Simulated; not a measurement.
# CH₈OSi (built from SMILES CO.[SiH4]): search for a transition state

Is there a first-order saddle for this four-centre ligand exchange, which should form Si1–O7, H2–H6 and break Si1–H2, H6–O7, and which two structures does it connect?

Method: PBE0-D4, def2-SVP first, then def2-TZVP; program: unnamed code, Gaussian basis.

152 further runs of the same task are left out: 152 set aside as unsound or not needed.

## Step 1: The system as given

The guess: 11 atoms, charge 0, spin multiplicity 1.

Atoms are counted from 1 here; the program's logs count them from 0.

Bond lengths: Si1–H3 1.451 Å, Si1–H4 1.491 Å, Si1–H5 1.451 Å, Si1–O7 1.764 Å, H6–O7 1.117 Å, O7–C8 1.419 Å, C8–H9 1.092 Å, C8–H10 1.092 Å, C8–H11 1.088 Å. Angles: H3–Si1–H4 100.7°, H3–Si1–H5 124.5°, H3–Si1–O7 114.4°, H4–Si1–H5 100.6°, H4–Si1–O7 93.9°, H5–Si1–O7 114.5°, Si1–O7–H6 91.3°, Si1–O7–C8 133.2°, H6–O7–C8 135.4°, O7–C8–H9 110.0°, O7–C8–H10 109.7°, O7–C8–H11 108.3°, H9–C8–H10 109.7°, H9–C8–H11 109.5°, H10–C8–H11 109.6°.

Coordinates:

| atom | x (Å) | y (Å) | z (Å) |
| --- | --- | --- | --- |
| Si1 | -0.7489 | 0.6479 | -0.9267 |
| H2 | 0.8964 | 0.4122 | -1.9040 |
| H3 | -1.3843 | -0.1979 | -1.9204 |
| H4 | -1.7729 | 0.6179 | 0.1564 |
| H5 | -0.5533 | 2.0790 | -1.0687 |
| H6 | 1.2066 | -0.1308 | -0.8010 |
| O7 | 0.4777 | -0.1660 | 0.0450 |
| C8 | 0.4742 | -0.7135 | 1.3539 |
| H9 | 0.5204 | -1.8038 | 1.3039 |
| H10 | 1.3309 | -0.3335 | 1.9135 |
| H11 | -0.4466 | -0.4115 | 1.8480 |

Distances that are to change: Si1–O7 1.76 Å, H2–H6 1.27 Å, Si1–H2 1.93 Å, H6–O7 1.12 Å.

## Step 2: Constrained relaxation of the guess

hold/in.yaml

```yaml
crystal:
  periodic: [false, false, false]
  atoms:
    - {symbol: Si, position_ang: [-0.748900, 0.647900, -0.926700]}
    - {symbol: H, position_ang: [0.896400, 0.412200, -1.904000]}
    - {symbol: H, position_ang: [-1.384300, -0.197900, -1.920400]}
    - {symbol: H, position_ang: [-1.772900, 0.617900, 0.156400]}
    - {symbol: H, position_ang: [-0.553300, 2.079000, -1.068700]}
    - {symbol: H, position_ang: [1.206600, -0.130800, -0.801000]}
    - {symbol: O, position_ang: [0.477700, -0.166000, 0.045000]}
    - {symbol: C, position_ang: [0.474200, -0.713500, 1.353900]}
    - {symbol: H, position_ang: [0.520400, -1.803800, 1.303900]}
    - {symbol: H, position_ang: [1.330900, -0.333500, 1.913500]}
    - {symbol: H, position_ang: [-0.446600, -0.411500, 1.848000]}
basis:
  gaussian: {orbitals: def2-SVP}
hamiltonian: {xc: pbe0, dispersion: d4}
relax: {f_tol: 0.04, max_steps: 150, escape_saddle: false, constraints: [{distance: [0, 6]}, {distance: [1, 5]}, {distance: [0, 1]}, {distance: [5, 6]}]}
```

On the command line:

```console
$ dft run in.yaml --threads 4 --pin off --events-out ev --progress --plain --max-ram 9574MiB
```

After this run come: A starting Hessian; Saddle search in the small basis; Saddle search in triple zeta; Checking the order of the point; Relaxing after a step of 0.30 Å one way along the mode; Relaxing after a step of 0.30 Å the other way along the mode.

What does the calculation give? Wanted: imaginary mode; barrier from the start side; barrier from the end side; energy of the step; pairs that change; zero-point energy at the saddle.

As calculated:

```
                       quantity                                                     value
                 imaginary mode                                                1214i cm⁻¹
    barrier from the start side                                                  1.493 eV
      barrier from the end side                                                  2.059 eV
             energy of the step                                                 -0.566 eV
              pairs that change  Si1–O7 formed, H2–H6 formed, Si1–H2 broken, H6–O7 broken
zero-point energy at the saddle                                                  2.202 eV
```

In words: One imaginary mode, 1214i cm⁻¹, makes this a first-order saddle. The two relaxations end on the structures that were planned. At PBE0-D4/def2-TZVP the electronic barrier is 1.493 eV, about 58 kT at 298 K, and the step runs 0.566 eV downhill. The barrier is thin enough for tunnelling; the leading (Wigner) term alone is a factor of 2.4 at 298 K. A step off the saddle overshot and began above it in energy, so the link to its end is likely but not proven. The ends are the nearest minima, not always the lowest complexes.

Run times: 160 of the runs behind this (inputs of 2 to 11 atoms) needed 0.2 s to 4.8 min of wall time each (median 3.5 s), on 4 threads of Intel Xeon at 2.5 GHz. Among them: PBE0-D4/def2-SVP (5 runs, 11 atoms), 1.6 s to 4.8 min each; PBE0-D4/def2-TZVPP (7 runs, 2 to 11 atoms), 0.25 to 5.5 s each; PBE0-D4/def2-TZVP relaxation (4 runs, 2 to 9 atoms), 0.45 to 12 s each; PBE0-D4/def2-TZVP vibrational analysis (7 runs, 2 to 11 atoms), 0.55 s to 3.9 min each; PBE0-D4/def2-TZVP (2 runs, 11 atoms), 2.1 to 3.7 min each. The times give a sense of scale, and aren't a controlled comparison. The hosts were shared, and the program was a development build.
